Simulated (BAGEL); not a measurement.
# BNH3ClO (SMILES NB(O)Cl): a chain of runs

Aim: the energy (HF/def2-SV(P)), then the energy (NEVPT2(2,2)/def2-SV(P)), then the energy (CASPT2(2,2)/def2-SV(P)) of BNH3ClO. 

The results are computed with BAGEL 1.2.2.

2 further runs of the same task are left out: 2 set aside as unsound or not needed.

## Step 1: The molecule

BNH3ClO: 7 atoms, total charge 0, spin state singlet. As SMILES, `NB(O)Cl`. Geometry: relaxed at PBE0-D4/def2-TZVP. This is one conformer, not always the lowest.

Bond lengths: N1–B2 1.393 Å, B2–O3 1.360 Å, B2–Cl4 1.788 Å, N1–H5 1.002 Å, N1–H6 1.005 Å, O3–H7 0.959 Å. Angles: N1–B2–O3 120.7°, N1–B2–Cl4 119.3°, O3–B2–Cl4 120.0°, B2–N1–H5 122.9°, B2–N1–H6 121.7°, B2–O3–H7 113.0°, H5–N1–H6 115.4°.

## Step 2: The energy at HF/def2-SV(P) (density fitting with svp-jkfit) (run 1)

Input file hf.json:

```json
{ "bagel" : [

{
  "title" : "molecule",
  "basis" : "def2-sv_p_.json",
  "df_basis" : "svp-jkfit",
  "angstrom" : "true",
  "geometry" : [
    { "atom" : "N", "xyz" : [      -0.520087,       0.976163,      -0.014406 ] },
    { "atom" : "B", "xyz" : [       0.060913,      -0.288137,      -0.083306 ] },
    { "atom" : "O", "xyz" : [       1.097013,      -0.622637,       0.732394 ] },
    { "atom" : "Cl", "xyz" : [      -0.569987,      -1.477137,      -1.260406 ] },
    { "atom" : "H", "xyz" : [      -1.284187,       1.257263,      -0.599106 ] },
    { "atom" : "H", "xyz" : [      -0.194287,       1.671663,       0.633394 ] },
    { "atom" : "H", "xyz" : [       1.410800,      -1.517400,       0.591500 ] }
  ]
},

{
  "title" : "hf"
},

{
  "title" : "print",
  "file" : "orbitals.molden",
  "orbitals" : "true"
}

]}
```

The basis set def2-SV(P) is read from a file made from the Basis Set Exchange's data (not shown).

Started as:

```
$ BAGEL_NUM_THREADS=1 BAGEL hf.json > hf.out
```

The log of the run:

```text
* using 1 threads per process

  ===============================================================
  ===============================================================

  *** Geometry ***

  { "atom" : "N", "xyz" : [     -0.982822,      1.844681,     -0.027223 ] },
  { "atom" : "B", "xyz" : [      0.115109,     -0.544500,     -0.157426 ] },
  { "atom" : "O", "xyz" : [      2.073054,     -1.176613,      1.384024 ] },
  { "atom" : "Cl", "xyz" : [     -1.077119,     -2.791384,     -2.381822 ] },
  { "atom" : "H", "xyz" : [     -2.426762,      2.375883,     -1.132146 ] },
  { "atom" : "H", "xyz" : [     -0.367149,      3.158985,      1.196941 ] },
  { "atom" : "H", "xyz" : [      2.666026,     -2.867470,      1.117773 ] },

  Number of auxiliary basis functions:      411

  Since a DF basis is specified, we compute 2- and 3-index integrals:
    o Being stored without compression. Storage requirement is 0.014 GB

  Number of basis functions:       66
  Number of electrons      :       40

    * METHOD: MOLECULE                             0.11

  *** RHF ***

  === Nuclear Repulsion ===
   144.7355986642

      * DIIS with orbital gradients will be used.

  === RHF iteration (def2-sv_p_.json) ===
      0       -614.88755033          0.02452940           0.03
      1       -615.04796572          0.01444140           0.03
      2       -615.11068014          0.00158494           0.03
      3       -615.11175061          0.00049004           0.03
      4       -615.11183650          0.00011112           0.03
      5       -615.11184184          0.00002706           0.03
      6       -615.11184245          0.00000980           0.03
      7       -615.11184253          0.00000187           0.03
      8       -615.11184254          0.00000057           0.03
      9       -615.11184254          0.00000027           0.03
     10       -615.11184254          0.00000007           0.03
     11       -615.11184254          0.00000003           0.03
     12       -615.11184254          0.00000001           0.03
    * SCF iteration converged.

    * Permanent dipole moment:
           (    0.035779,    -0.359631,    -0.141721) a.u.

    * METHOD: HF                                   0.43

    * METHOD: PRINT                                0.01

  ===============================================================
```

Run time: 0.72 s. Hardware: 1 thread of Arm Neoverse V2, shared host; peak memory 0.14 GiB.

## Step 3: The energy at NEVPT2(2,2)/def2-SV(P) (density fitting with svp-jkfit) (run 2)

Input file nevpt2.json:

```json
{ "bagel" : [

{
  "title" : "molecule",
  "basis" : "def2-sv_p_.json",
  "df_basis" : "svp-jkfit",
  "angstrom" : "true",
  "geometry" : [
    { "atom" : "N", "xyz" : [   -0.520087,    0.976163,   -0.014406 ] },
    { "atom" : "B", "xyz" : [    0.060913,   -0.288137,   -0.083306 ] },
    { "atom" : "O", "xyz" : [    1.097013,   -0.622637,    0.732394 ] },
    { "atom" : "Cl", "xyz" : [   -0.569987,   -1.477137,   -1.260406 ] },
    { "atom" : "H", "xyz" : [   -1.284187,    1.257263,   -0.599106 ] },
    { "atom" : "H", "xyz" : [   -0.194287,    1.671663,    0.633394 ] },
    { "atom" : "H", "xyz" : [    1.410800,   -1.517400,    0.591500 ] }
  ]
},
{
  "title" : "hf"
},
{
  "title" : "nevpt2",
  "nstate" : 1,
  "nact" : 2,
  "nclosed" : 19,
  "active" : [9, 22],
  "maxiter" : 200,
  "natocc" : "true",
  "ncore" : 8
},
{
  "title" : "print",
  "file" : "orbitals.molden",
  "orbitals" : "true"
}

]}
```

The basis set def2-SV(P) is read from a file made from the Basis Set Exchange's data (not shown).

Started as:

```
$ BAGEL_NUM_THREADS=1 BAGEL nevpt2.json > nevpt2.out
```

The log of the run:

```text
* using 1 threads per process

  ===============================================================
  ===============================================================

  *** Geometry ***

  { "atom" : "N", "xyz" : [     -0.982822,      1.844681,     -0.027223 ] },
  { "atom" : "B", "xyz" : [      0.115109,     -0.544500,     -0.157426 ] },
  { "atom" : "O", "xyz" : [      2.073054,     -1.176613,      1.384024 ] },
  { "atom" : "Cl", "xyz" : [     -1.077119,     -2.791384,     -2.381822 ] },
  { "atom" : "H", "xyz" : [     -2.426762,      2.375883,     -1.132146 ] },
  { "atom" : "H", "xyz" : [     -0.367149,      3.158985,      1.196941 ] },
  { "atom" : "H", "xyz" : [      2.666026,     -2.867470,      1.117773 ] },

  Number of auxiliary basis functions:      411

[... 21 lines left out ...]
    * SCF iteration converged.
[... 1 line left out ...]
    * Permanent dipole moment:
[... 28 lines left out ...]
    * Second-order optimization converged. *

     guess   0:   closed 1.                   open ..

  === FCI iteration ===

      0  0      -615.11160245     1.07e-01      0.00
      1  0      -615.13299429     3.44e-03      0.00
      2  0 *    -615.13303189     2.81e-16      0.00

     * ci vector, state   0, <S^2> = 0.0000
       2.     0.9950250811
       .2    -0.0996247356

  === DF-NEVPT2 calculation ===

    * 3-index integral transformation done
    * assembly done

      NEVPT2 correlation energy:   -0.5298593682      0.08

          (+0)     -0.4553400312
          (+0)'    -0.0342106272
          (+1)     -0.0049758916
          (+1)'    -0.0000000000
          (+2)     -0.0003963332
          (-1)     -0.0303032481
          (-1)'     0.0000000000
          (-2)     -0.0046332370

      NEVPT2 total energy:       -615.6628912534

    * METHOD: NEVPT2                               2.29

    * METHOD: PRINT                                0.01

  ===============================================================
```

Wall time 3.3 s (1 thread of Arm Neoverse V2, shared host); peak memory 0.14 GiB.

## Step 4: A single-point energy at CASPT2(2,2)/def2-SV(P) (density fitting with svp-jkfit) (run 3)

Input file input.json:

```json
{ "bagel": [

{
  "title": "molecule",
  "basis": "def2-sv_p_.json",
  "df_basis": "svp-jkfit",
  "angstrom": true,
  "geometry": [
    { "atom": "N", "xyz": [   -0.520087,    0.976163,   -0.014406 ] },
    { "atom": "B", "xyz": [    0.060913,   -0.288137,   -0.083306 ] },
    { "atom": "O", "xyz": [    1.097013,   -0.622637,    0.732394 ] },
    { "atom": "Cl", "xyz": [   -0.569987,   -1.477137,   -1.260406 ] },
    { "atom": "H", "xyz": [   -1.284187,    1.257263,   -0.599106 ] },
    { "atom": "H", "xyz": [   -0.194287,    1.671663,    0.633394 ] },
    { "atom": "H", "xyz": [    1.410800,   -1.517400,    0.591500 ] }
  ]
},
{
  "title": "hf"
},
{
  "title": "casscf",
  "nstate": 1,
  "nact": 2,
  "nclosed": 19,
  "active": [9, 22],
  "maxiter": 200,
  "natocc": true
},
{
  "title": "print",
  "file": "orbitals.molden",
  "orbitals": true
},
{
  "title": "smith",
  "method": "caspt2",
  "ms": true,
  "xms": true,
  "sssr": true,
  "shift": 0.2,
  "shift_imag": true,
  "ncore": 8
}

]}
```

The basis set def2-SV(P) is read from a file made from the Basis Set Exchange's data (not shown).

Started as:

```
$ BAGEL_NUM_THREADS=1 BAGEL input.json > input.out
```

The log of the run:

```text
* using 1 threads per process

  ===============================================================
  ===============================================================

  *** Geometry ***

  { "atom" : "N", "xyz" : [     -0.982822,      1.844681,     -0.027223 ] },
  { "atom" : "B", "xyz" : [      0.115109,     -0.544500,     -0.157426 ] },
  { "atom" : "O", "xyz" : [      2.073054,     -1.176613,      1.384024 ] },
  { "atom" : "Cl", "xyz" : [     -1.077119,     -2.791384,     -2.381822 ] },
  { "atom" : "H", "xyz" : [     -2.426762,      2.375883,     -1.132146 ] },
  { "atom" : "H", "xyz" : [     -0.367149,      3.158985,      1.196941 ] },
  { "atom" : "H", "xyz" : [      2.666026,     -2.867470,      1.117773 ] },

  Number of auxiliary basis functions:      411

[... 21 lines left out ...]
    * SCF iteration converged.
[... 1 line left out ...]
    * Permanent dipole moment:
[... 27 lines left out ...]
    * Second-order optimization converged. *
[... 9 lines left out ...]
     * ci vector, state   0, <S^2> = 0.0000
[... 16 lines left out ...]
    * Zeroth order energy : state  0       -1.6210286108
[... 4 lines left out ...]
       #      aibj      arbs      arbi      airj      risj      airs      arst      rist         Etot      error   time
[... 10 lines left out ...]
      ------------------------------------------------------------------------------------------------------------------

    * CASPT2 energy : state  0     -615.6634216436
        w/o shift correction       -615.6612606217
        reference weight              0.8629471683

    * METHOD: SMITH                                0.39

  ===============================================================
```

Wall time 3.3 s (1 thread of Arm Neoverse V2, shared host); peak memory 0.14 GiB.

## Step 5: What came out

| quantity | value |
| --- | --- |
| run 1, HF/def2-SV(P): total energy | -615.11184 Eh |
| run 1, HF/def2-SV(P): dipole moment | 0.99 D |
| run 1, HF/def2-SV(P): HOMO energy | -11.51 eV |
| run 1, HF/def2-SV(P): LUMO energy | 4.79 eV |
| run 1, HF/def2-SV(P): HOMO–LUMO gap | 16.30 eV |
| run 2, NEVPT2(2,2)/def2-SV(P): total energy | -615.66289 Eh |
| run 3, CASPT2(2,2)/def2-SV(P): total energy | -615.66342 Eh |
